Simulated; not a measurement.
# In2PtSe2: a trial structure relaxed

Aim: relax a trial structure of In2PtSe2 and see where it ends.

Program: an electronic-structure code. Level of theory: DFT PBE, scalar-relativistic, plane waves, PAW. These are calculated values, not measurements.

## (1) The system as given

Symmetry: P-3m1, No. 164, trigonal system. Conventional cell: a = 4.453 Å, b = 4.453 Å, c = 7.574 Å, α = 90.00°, β = 90.00°, γ = 120.00°. In (site symmetry 3m) is surrounded by 4 Se at 2.69 to 2.76 Å. Pt (site symmetry -3m) is surrounded by 6 Se at 3.26 Å. Se (site symmetry 3m) has 4 In at 2.69 to 2.76 Å and 3 Pt at 3.26 Å as nearest neighbours.

Structure file:

```cif
data_structure
_symmetry_space_group_name_H-M 'P 1'
_symmetry_Int_Tables_number 1
_cell_length_a 4.4533
_cell_length_b 4.4533
_cell_length_c 7.5740
_cell_angle_alpha 90.000
_cell_angle_beta 90.000
_cell_angle_gamma 120.000
_cell_volume 130.08
loop_
_atom_site_label
_atom_site_type_symbol
_atom_site_fract_x
_atom_site_fract_y
_atom_site_fract_z
_atom_site_occupancy
In1 In 0.66667 0.33333 0.37100 1
In2 In 0.33333 0.66667 0.62900 1
Pt1 Pt 0.00000 0.00000 0.00000 1
Se1 Se 0.66667 0.33333 0.73516 1
Se2 Se 0.33333 0.66667 0.26484 1
```

Recipe of the guess: species swapped into a database cell of BaCd2As2 (P-3m1, No. 164), with Pt on the Ba sites, In on the Cd sites and Se on the As sites. Lengths come from tabulated atomic sizes and are only a guess.

## (2) The guess as it stands, on a coarse mesh

The input, input.yaml:

```yaml
crystal:
  lattice:
    - [4.45325013, 0.0, 0.0]
    - [-2.22662506, 3.85662774, 0.0]
    - [0.0, 0.0, 7.57396326]
  atoms:
    - { symbol: In, position: [0.66666667, 0.33333333, 0.37100357] }
    - { symbol: In, position: [0.33333333, 0.66666667, 0.62899643] }
    - { symbol: Pt, position: [0.0, 0.0, 0.0] }
    - { symbol: Se, position: [0.66666667, 0.33333333, 0.73516226] }
    - { symbol: Se, position: [0.33333333, 0.66666667, 0.26483774] }
basis:
  ecutwfc: 420
kpoints:
  mp_grid: { grid: [6, 6, 2] }
hamiltonian:
  xc: pbe
scf:
  occupations: { method: gaussian, width: 0.1 }
  lower_state_search: "off"
output:
  forces: true
  stress: true
  eigenvalues: true
```

Run with:

```console
> dft run input.yaml --threads 1 --pin off --max-ram 2560MiB --backend cpu --events-out ev --progress --plain --runs-dir out
```

The log of the run, shortened:

```text
Warning: RAYON_NUM_THREADS=1 ignored (pool sized by the plan → 1); use --threads N
[...]
Pseudopotentials: kind: paw
Pseudopotential: In, paw, valence charge 13, recommended cutoff 420 eV (normal), In.paw
Pseudopotential: Pt, paw, valence charge 18, recommended cutoff 420 eV (normal), Pt.paw
Pseudopotential: Se, paw, valence charge 16, recommended cutoff 420 eV (normal), Se.paw
Functional definition: PBE
[...]
Crystal: 5 atoms, lattice volume = 130.079 Å³
Basis set: ecut = 420 eV, 2575 PW (Γ), exchange–correlation on 60×60×108 points (8 copies of the dense FFT grid, shifted against one another)
Bands: 46, of which v1, the nominal top of the filled ones, is band 38 counted from 1 (37 counted from 0)
[...]
SCF converged after 7 iterations
Free energy (F): -34654.563446 eV
[...]
E sigma→0 (E₀):  -34654.556654 eV
Entropy (-TS):   -0.013583 eV (-2.717 meV/atom)
Fermi energy:    9.604646 eV
[...]
--- Forces (eV/Å), atoms counted from 1 ---
  atom   1  In    -0.00000000    -0.00000000    -1.24982743
  atom   2  In     0.00000000     0.00000000     1.24982743
  atom   3  Pt     0.00000000     0.00000000     0.00000000
  atom   4  Se     0.00000000    -0.00000000     1.93717590
  atom   5  Se     0.00000000     0.00000000    -1.93717590
[...]
--- Stress (GPa, compression-positive) ---
        3.757751      -0.000000       0.000000
       -0.000000       3.757751      -0.000000
        0.000000      -0.000000       0.666258
  P = ⅓ Tr σ = 2.7273 GPa (27.273 kbar)
--- Band table (eV; the first three rows and the last of 14) ---
[...]
```

Run time: 5.3 s. Hardware: 1 thread of Arm Neoverse V1, shared host; peak memory 0.41 GiB.

From the probe: pressure 2.7 GPa, largest force 1.94 eV/Å, gap on this mesh none (metal). A guess like this is first relaxed loosely on the coarse mesh.

## (3) Spin check on a coarse mesh

input.yaml, as its differences from that of step 2:

```diff
@@ -8,3 +8,3 @@
     - { symbol: In, position: [0.33333333, 0.66666667, 0.62899643] }
-    - { symbol: Pt, position: [0.0, 0.0, 0.0] }
+    - { symbol: Pt, position: [0.0, 0.0, 0.0], spin: 1.0 }
     - { symbol: Se, position: [0.66666667, 0.33333333, 0.73516226] }
@@ -24 +24,4 @@
   eigenvalues: true
+  populations: true
+magnetization:
+  spin_polarized: true
```

Run with:

```console
> dft run input.yaml --threads 1 --pin off --max-ram 2560MiB --backend cpu --events-out ev --progress --plain --runs-dir out
```

The log of the run, shortened:

```text
[...]
SCF converged after 16 iterations
Magnetization: 0.0000 μB (38.0000 up, 38.0000 down)
Absolute magnetization: 0.0000 μB (∫|ρ↑−ρ↓|, with the PAW one-centre terms)
Spin contamination: 0.0000 ħ² per cell (⟨S²⟩ above its minimum at these occupations)
[...]
       -0.000000       3.757883      -0.000000
       -0.000000      -0.000000       0.666166
  P = ⅓ Tr σ = 2.7273 GPa (27.273 kbar)
--- Band table (eV; the first three rows and the last of 28) ---
[...]
--- Löwdin populations: 5 sites ---
  site symbol       q [e]    m [muB]
     0     In     12.8270    -0.0000
     1     In     12.8270    -0.0000
     2     Pt     18.1329     0.0000
     3     Se     16.0072    -0.0000
     4     Se     16.0072    -0.0000
  spilling = 0.002612 (of n_electrons = 76.000000)
```

Run time: 21 s. Hardware: 1 thread of Arm Neoverse V1, shared host; peak memory 0.47 GiB.

Site by site:

```
atom  Löwdin electrons
 In1             12.83
 In2             12.83
 Pt3             18.13
 Se4             16.01
 Se5             16.01
```

The Löwdin counts miss 0.20 of the 76 electrons, which the atomic orbitals do not span, so they are no charges.

The same cell is solved with trial moments on Pt. The largest site moment that stays is 0.00 μB and the cell's total 0.00 μB. The workflow keeps spin only above 0.25 μB on a site, so the next run goes without spin.

[end of part 1 of 3]
